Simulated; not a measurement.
# In2O: properties of a relaxed candidate, part 2 of 2

Aim: for this structure of In2O, compute bands, density of states and charges.

DFT PBE, scalar-relativistic, plane waves, PAW. The steps go on from the part before.

**3. Variant: xc revpbe, ecutwfc left out**

Contents of input.yaml:

```yaml
crystal:
  lattice:
    - [0.0, 4.1709583833, 4.1709583833]
    - [4.1709583833, 0.0, 4.1709583833]
    - [4.1709583833, 4.1709583833, 0.0]
  atoms:
    - { symbol: In, position: [0.125, 0.125, 0.125] }
    - { symbol: In, position: [0.625, 0.125, 0.125] }
    - { symbol: In, position: [0.125, 0.125, 0.625] }
    - { symbol: In, position: [0.125, 0.625, 0.125] }
    - { symbol: O, position: [0.5, 0.5, 0.5], spin: 0.63 }
    - { symbol: O, position: [0.75, 0.75, 0.75], spin: 0.63 }
kpoints:
  mp_grid: { grid: [8, 8, 8] }
hamiltonian:
  xc: revpbe
scf:
  occupations: { method: gaussian, width: 0.1 }
output:
  forces: true
  eigenvalues: true
  stress: true
magnetization:
  spin_polarized: true
```

The run is started by

```console
dft run input.yaml --threads 1 --pin off --max-ram 2048MiB --backend cpu --events-out ev --progress --plain --runs-dir out
```

Log:

```text
Warning: RAYON_NUM_THREADS=1 ignored (pool sized by the plan → 1); use --threads N
Engine: dft, aarch64-unknown-linux-gnu
Pseudopotentials: kind: paw
Pseudopotential: In, paw, valence charge 13, recommended cutoff 420 eV (normal), In.paw
Pseudopotential: O, paw, valence charge 6, recommended cutoff 420 eV (normal), O.paw
Functional definition: revPBE
  parameter kappa = 1.245
  parameter beta = 0.06672455060314922
  exchange = pbe_x(kappa = kappa, mu = beta*pi^2/3)
  correlation = pbe_c(beta = beta)
Crystal: 6 atoms, lattice volume = 145.123 Å³
Basis set: ecut = 420 eV, 2741 PW (Γ), exchange–correlation on 80×80×80 points (8 copies of the dense FFT grid, shifted against one another)
Bands: 40, of which v1, the nominal top of the filled ones, is band 32 counted from 1 (31 counted from 0)
Symmetry: 48 space group operations
Space group: Fd-3m (ITA 227), of the structure as read, at distance tolerance 5.3e-5 Å
Magnetic group: BNS 227.128 (UNI 1630), of the structure as read, at distance tolerance 5.3e-5 Å
k-points: 29 of 512
Non-local potential: In, projectors of the file, l = 0: 2, l = 1: 2, l = 2: 2, l = 3: 2
Non-local potential: O, projectors of the file, l = 0: 2, l = 1: 2, l = 2: 1
PAW form: soft (Blöchl's): semilocal exchange-correlation on the pseudo side does not see the compensation charge
PAW frozen core: In, regenerated for the run's functional, and the local potential with it (the file was generated under x = pbe(κ = 0.804, μ = 0.2195149727645171), c = pbe(β = 0.06672455060314922))
PAW frozen core: O, regenerated for the run's functional, and the local potential with it (the file was generated under x = pbe(κ = 0.804, μ = 0.2195149727645171), c = pbe(β = 0.06672455060314922))
PAW one-centre angular grid: In, 590 points (default); XC on 64 Gauss nodes
PAW one-centre angular grid: O, 110 points (default); XC on 64 Gauss nodes
Starting moments: Σ|m| = 1.26 μB on 2 of 6 sites
Initial wavefunctions: pseudopotential atomic-orbital guess
Functional: x = revpbe(κ = 1.245, μ = 0.2195149727645171), c = pbe(β = 0.06672455060314922)
SCF iter   1: F=—  HF=-23553.433552 eV  |F-HF|=—  |Δ(HF+E_count)|=         —  Δρ=1.17e-1 (↑8.85e-2 ↓1.17e-1)  dr2=1.07e2  dr2_m=3.08e-1  M=2.291 μB ∫|m|=2.527 μB  β_m=1.00  ethr=3.10e-3  ⟨swp⟩=7.1  Hψ=9333  notcnv=0
preconditioner: auto → Kerker (q_TF=auto, 2.380 Å⁻¹)  [metal: Δε(μ)=0.009 eV  Ē_g=14.899 eV  σ=0.100 eV  W_gap=0.05  n_scr=26 (ndim 8)  ℏωp=24.7 eV  f_vac=0.000  D(μ)=7.00/eV (n_scr^D=58)]
spin=Collinear: Kerker preconditioning applied to the charge; magnetization (m = ρ↑ − ρ↓) channel mixes plain (no charge-response kernel on spin).
SCF iter   2: F=—  HF=-23545.216437 eV  |F-HF|=—  |Δ(HF+E_count)|=    8.22e0  Δρ=5.33e-2 (↑2.49e-2 ↓5.33e-2)  dr2=8.62e0  dr2_m=3.97e-1  M=0.672 μB ∫|m|=1.307 μB  β_m=0.30  ethr=3.10e-3  ⟨swp⟩=3.9  Hψ=5960  notcnv=0  defer=98
SCF iter   3: F=—  HF=-23544.461202 eV  |F-HF|=—  |Δ(HF+E_count)|=   7.55e-1  Δρ=9.22e-3 (↑9.22e-3 ↓7.97e-3)  dr2=1.00e0  dr2_m=2.03e-2  M=1.542 μB ∫|m|=2.081 μB  β_m=1.00  ethr=3.10e-3  ⟨swp⟩=2.0  Hψ=4425  notcnv=0  defer=120
SCF iter   4: F=—  HF=-23544.270152 eV  |F-HF|=—  |Δ(HF+E_count)|=   1.91e-1  Δρ=1.09e-2 (↑3.09e-3 ↓1.09e-2)  dr2=2.16e-1  dr2_m=4.96e-2  M=1.050 μB ∫|m|=1.793 μB  β_m=0.30  ethr=1.56e-3  ⟨swp⟩=2.4  Hψ=3279  notcnv=0  defer=114
SCF iter   5: F=—  HF=-23544.260663 eV  |F-HF|=—  |Δ(HF+E_count)|=   9.49e-3  Δρ=5.52e-3 (↑5.52e-3 ↓2.65e-3)  dr2=4.37e-2  dr2_m=1.10e-2  M=1.154 μB ∫|m|=1.870 μB  β_m=1.00  ethr=3.38e-4  ⟨swp⟩=2.1  Hψ=3811  notcnv=0  defer=110
SCF iter   6: F=—  HF=-23544.290043 eV  |F-HF|=—  |Δ(HF+E_count)|=   2.94e-2  Δρ=4.94e-3 (↑1.42e-3 ↓4.94e-3)  dr2=3.77e-2  dr2_m=1.25e-2  M=0.948 μB ∫|m|=1.734 μB  β_m=0.30  ethr=6.83e-5  ⟨swp⟩=2.4  Hψ=3958  notcnv=0  defer=110
SCF iter   7: F=—  HF=-23544.290434 eV  |F-HF|=—  |Δ(HF+E_count)|=   3.91e-4  Δρ=2.14e-3 (↑1.70e-3 ↓2.14e-3)  dr2=2.10e-3  dr2_m=4.60e-3  M=0.974 μB ∫|m|=1.746 μB  β_m=1.00  ethr=5.89e-5  ⟨swp⟩=1.1  Hψ=2252  notcnv=0  defer=110
SCF iter   8: F=—  HF=-23544.294422 eV  |F-HF|=—  |Δ(HF+E_count)|=   3.99e-3  Δρ=8.23e-4 (↑8.23e-4 ↓5.37e-4)  dr2=2.75e-4  dr2_m=5.81e-4  M=0.951 μB ∫|m|=1.711 μB  β_m=0.30  ethr=3.28e-6  ⟨swp⟩=2.0  Hψ=4385  notcnv=0  defer=110
SCF iter   9: F=—  HF=-23544.294705 eV  |F-HF|=—  |Δ(HF+E_count)|=   2.83e-4  Δρ=7.43e-4 (↑7.38e-4 ↓7.43e-4)  dr2=4.90e-5  dr2_m=7.13e-4  M=0.939 μB ∫|m|=1.696 μB  β_m=0.30  ethr=4.30e-7  ⟨swp⟩=1.7  Hψ=2452  notcnv=0  defer=110
Mixer restart at iter 9: flushing history
spin-set hold released at iteration 9 (site moments contracting): the magnetisation degrees of freedom join the quasi-Newton model from the next iteration; the mixer history was flushed
SCF iter  10: F=—  HF=-23544.294927 eV  |F-HF|=—  |Δ(HF+E_count)|=   2.22e-4  Δρ=8.02e-4 (↑6.81e-4 ↓8.02e-4)  dr2=1.20e-4  dr2_m=7.19e-4  M=0.930 μB ∫|m|=1.684 μB  β_m=0.65  ethr=7.66e-8  ⟨swp⟩=2.0  Hψ=3399  notcnv=0  defer=110
SCF iter  11: F=—  HF=-23544.295321 eV  |F-HF|=—  |Δ(HF+E_count)|=   3.94e-4  Δρ=6.49e-4 (↑6.49e-4 ↓6.34e-4)  dr2=7.29e-5  dr2_m=5.40e-4  M=0.919 μB ∫|m|=1.664 μB  β_m=0.38  ethr=7.66e-8  ⟨swp⟩=2.5  Hψ=4097  notcnv=0  defer=110
SCF iter  12: F=—  HF=-23544.295779 eV  |F-HF|=—  |Δ(HF+E_count)|=   4.57e-4  Δρ=5.90e-4 (↑3.45e-4 ↓5.90e-4)  dr2=3.10e-4  dr2_m=2.85e-4  M=0.899 μB ∫|m|=1.628 μB  β_m=0.48  ethr=7.66e-8  ⟨swp⟩=2.3  Hψ=4036  notcnv=0  defer=110
SCF iter  13: F=—  HF=-23544.296000 eV  |F-HF|=—  |Δ(HF+E_count)|=   2.22e-4  Δρ=1.30e-4 (↑1.24e-4 ↓1.30e-4)  dr2=2.73e-5  dr2_m=1.97e-5  M=0.885 μB ∫|m|=1.591 μB  β_m=0.73  ethr=7.66e-8  ⟨swp⟩=2.6  Hψ=4144  notcnv=0  defer=110
SCF iter  14: F=—  HF=-23544.296020 eV  |F-HF|=—  |Δ(HF+E_count)|=   1.99e-5  Δρ=5.20e-5 (↑2.69e-5 ↓5.20e-5)  dr2=2.04e-5  dr2_m=3.03e-7  M=0.878 μB ∫|m|=1.575 μB  β_m=0.78  ethr=4.27e-8  ⟨swp⟩=2.0  Hψ=3998  notcnv=0  defer=110
SCF iter  15: F=—  HF=-23544.296021 eV  |F-HF|=—  |Δ(HF+E_count)|=   8.59e-7  Δρ=1.88e-5 (↑1.09e-5 ↓1.88e-5)  dr2=1.92e-6  dr2_m=1.60e-7  M=0.880 μB ∫|m|=1.576 μB  β_m=0.88  ethr=3.19e-8  ⟨swp⟩=1.2  Hψ=2229  notcnv=0  defer=110
SCF iter  16: F=—  HF=-23544.296022 eV  |F-HF|=—  |Δ(HF+E_count)|=   4.45e-7  Δρ=3.65e-6 (↑2.55e-6 ↓3.65e-6)  dr2=2.99e-8  dr2_m=7.88e-9  M=0.880 μB ∫|m|=1.575 μB  β_m=0.94  ethr=1.56e-10  ⟨swp⟩=9.9  Hψ=10862  notcnv=0
SCF iter  17: F=-23544.296022 eV  HF=-23544.296022 eV  |F-HF|=2.19e-9  |Δ(HF+E_count)|=   6.30e-8  Δρ=4.93e-7 (↑4.93e-7 ↓3.84e-7)  dr2=1.16e-9  dr2_m=8.99e-11  M=0.880 μB ∫|m|=1.575 μB  ethr=4.67e-11  ⟨swp⟩=3.9  Hψ=6498  notcnv=0
SCF 1 converged in 17 iterations: F = -23544.296022 eV  dr2 = 1.16e-9
SCF converged after 17 iterations
Magnetization: 0.8796 μB (32.4398 up, 31.5602 down)
Absolute magnetization: 1.5754 μB (∫|ρ↑−ρ↓|, with the PAW one-centre terms)
Spin contamination: 0.1251 ħ² per cell (⟨S²⟩ above its minimum at these occupations)
Per-site moments (μB) at R_I (Å): [(-0.026184936637607372, 1.2165915947123027), (-0.026184936637607324, 1.2165915947123027), (-0.026184936637607452, 1.2165915947123027), (-0.026184936637607095, 1.2165915947123027), (0.6097620892416333, 1.4265800972768257), (0.6097620892416336, 1.4265800972768257)]
Free energy (F): -23544.296022 eV
Harris-Foulkes:  -23544.296022 eV  (|F-HF|=2.19e-9)
Internal energy: -23544.254057 eV  (E = F + TS)
E sigma→0 (E₀):  -23544.275039 eV
Entropy (-TS):   -0.041965 eV (-6.994 meV/atom)
Fermi energy:    6.536223 eV
--- Per-component energies (eV) ---
  E_band       = -281.345707
  E_kinetic    = 1298.899090
  E_local      = -5742.859747  (includes V_loc(G=0)·N_el)
  E_nonlocal   = 1559.763046
  E_hartree    = 2220.744156
  E_xc         = -1008.764117
  E_vxc        = -579.961454  (∫ρ·V_xc dr)
  E_paw        = -16944.613647  (= ΣΔE_a)
  E_vpaw       = -1258.680289  (= ΣTr[D̂ρ^β])
  E_aug_tail   = 0.004562  (compensation charges beyond the density's cutoff)
  E_ewald      = -4927.589741
  E_core_change = 0.162340  (= ΣΔE_core)
  E_smearing   = -0.041965  (= −TS)
  E_closure    = -0.000000  (closes the sum)
  Σ components = -23544.296022   (vs F -23544.296022, Δ=0.00e0)
--- Forces (eV/Å), atoms counted from 1 ---
  atom   1  In     0.00000000    -0.00000000    -0.00000000
  atom   2  In     0.00000000    -0.00000000     0.00000000
  atom   3  In     0.00000000    -0.00000000     0.00000000
  atom   4  In     0.00000000    -0.00000000     0.00000000
  atom   5  O      0.00000000    -0.00000000     0.00000000
  atom   6  O     -0.00000000    -0.00000000    -0.00000000
  max |Σ_I F_I| component: 3.98e-18 eV/Å
--- Stress (GPa, compression-positive) ---
        1.497676       0.000000      -0.000000
        0.000000       1.497676       0.000000
        0.000000       0.000000       1.497676
  P = ⅓ Tr σ = 1.4977 GPa (14.977 kbar)
--- Band table (eV; the first three rows and the last of 58) ---
  k-point 0 ↑: bands = ["-9.4250", "-9.2614", "-8.9218", "-8.6052", "-8.6052", "-8.6052", "-8.5509", "-8.5509", "-8.1937", "-8.1937", "-8.1937", "-7.9504", "-7.9504", "-7.9504", "-7.9228", "-7.9228", "-7.8726", "-7.8726", "-7.8726", "-7.6501", "-7.6501", "-7.6501", "-1.7084", "2.9239", "4.6860", "4.6860", "4.6860", "4.6949", "4.6949", "4.6949", "5.3581", "5.3581", "5.3581", "7.2825", "7.2825", "7.2825", "8.1984", "8.1984", "12.9597", "15.2354"]
  k-point 1 ↑: bands = ["-9.4187", "-9.2681", "-8.8967", "-8.5971", "-8.5888", "-8.5888", "-8.5340", "-8.5340", "-8.1899", "-8.1858", "-8.1858", "-7.9578", "-7.9578", "-7.9506", "-7.9275", "-7.9275", "-7.9062", "-7.8749", "-7.8749", "-7.6828", "-7.6828", "-7.6501", "-1.6560", "2.4566", "4.2393", "4.3593", "4.3593", "5.0610", "5.0610", "5.2223", "5.2223", "5.2630", "5.7932", "7.3283", "7.3652", "7.3652", "8.4249", "8.4249", "13.2158", "14.9951"]
  k-point 2 ↑: bands = ["-9.4025", "-9.2852", "-8.8341", "-8.5689", "-8.5689", "-8.5678", "-8.4602", "-8.4602", "-8.1807", "-8.1628", "-8.1628", "-7.9992", "-7.9875", "-7.9875", "-7.9511", "-7.9338", "-7.9338", "-7.8862", "-7.8862", "-7.7666", "-7.7666", "-7.6501", "-1.5048", "1.5979", "4.1278", "4.1278", "4.2190", "4.9227", "4.9227", "5.4036", "5.4036", "5.5077", "6.0823", "7.5505", "7.5505", "8.1400", "9.0361", "9.0361", "13.7993", "14.0208"]
  k-point 28 ↓: bands = ["-8.5193", "-8.5193", "-8.5129", "-8.5129", "-8.4229", "-8.4229", "-8.2725", "-8.2725", "-8.1932", "-8.1932", "-8.1063", "-8.1063", "-8.0757", "-8.0757", "-8.0196", "-8.0196", "-7.9542", "-7.9542", "-7.8893", "-7.8893", "-7.8678", "-7.8678", "-0.4724", "-0.4724", "2.9559", "2.9559", "5.3509", "5.3509", "6.5067", "6.5067", "6.5335", "6.5335", "7.9426", "7.9426", "8.3432", "8.3432", "11.0724", "11.0724", "11.3851", "11.3851"]
```

Run time: 36 s. Hardware: 1 thread of Arm Neoverse V2, shared host; peak memory 0.55 GiB.

| run | ending | energy change | pressure (GPa) | gap (eV) | abs. moment (μB) | force (eV/Å) | cycles | time |
| --- | --- | --- | --- | --- | --- | --- | --- | --- |
| step 2 | converged | - | 0.0 | 0.00 | 1.47 | 0.00 | - | 96 s |
| variant | converged | not comparable | 1.5 | 0.00 | 1.58 | 0.00 | 17 | 36 s |

Total energies don't compare across a change of functional; the pressure goes from 0.0 to 1.5 GPa and the absolute moment goes from 1.47 to 1.58 μB. At this fixed cell a higher pressure means that this functional prefers a larger volume than the reference.

**4. Summary of results**

This closing draws on all 2 parts.

| quantity | value |
| --- | --- |
| gap | none (metal) |
| states at the Fermi level | 15.23 per eV per cell |
| Bader charges | In +0.41, O -0.81 e |

In words: There is no gap at this level. Of the projected weight within 0.25 eV of the Fermi level, the largest part is O 2p (80 %). Bader charges reach 0.8 e, so charge transfer in this metal is moderate. Other magnetic orders were not searched.
